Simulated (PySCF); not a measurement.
# C9H5O4Ta (TaCp(CO)4): the cost of one run

Programs: PySCF 2.14.0, with routines of our own; each step states its level. All values are computed. Atoms count from 0.

### Step 1. The starting structure

19 atoms, charge 0, states of the metal's open shell are computed; geometry from: GFN1-xTB, shaken.

### Step 2. Relaxing the molecule at B3LYP-D3(BJ)/def2-SVP

The job: settings as JSON, then the geometry in Å.

```
{"job": {"xc": "B3LYP", "basis": "def2-SVP", "d3": "d3bj", "grid": 1, "maxiter": 40, "kind": "geom"}, "charge": 0, "metal": "Ta", "open_shell": "d4"}
Ta    -0.000350     0.003640    -0.420690
C     -0.796180    -0.934750     1.535300
C     -1.121130     0.465180     1.567650
C      0.069260     1.198670     1.605980
C      1.161910     0.268350     1.593650
C      0.641290    -1.048130     1.554730
H     -1.505770    -1.774390     1.609550
H     -2.125220     0.831970     1.678420
H      0.157090     2.263040     1.679080
H      2.198260     0.541240     1.706960
H      1.177960    -1.951840     1.640360
C      1.634550     0.037880    -1.613320
O      2.487800     0.049180    -2.377360
C     -0.005750     1.665090    -1.578340
O     -0.022940     2.510110    -2.321910
C     -1.657330     0.015600    -1.617860
O     -2.472310     0.037150    -2.389950
C     -0.001270    -1.657030    -1.580220
O      0.023320    -2.492780    -2.353280
```

The run is started by

```
$ OMP_NUM_THREADS=1 python lf_run.py task.json out
```

This one command runs all jobs of the session in turn.

Q: Estimate the wall time and peak memory of this first job on 1 thread of Arm Neoverse V1, shared host.

About 8.8 min, with a peak of 1 GiB.
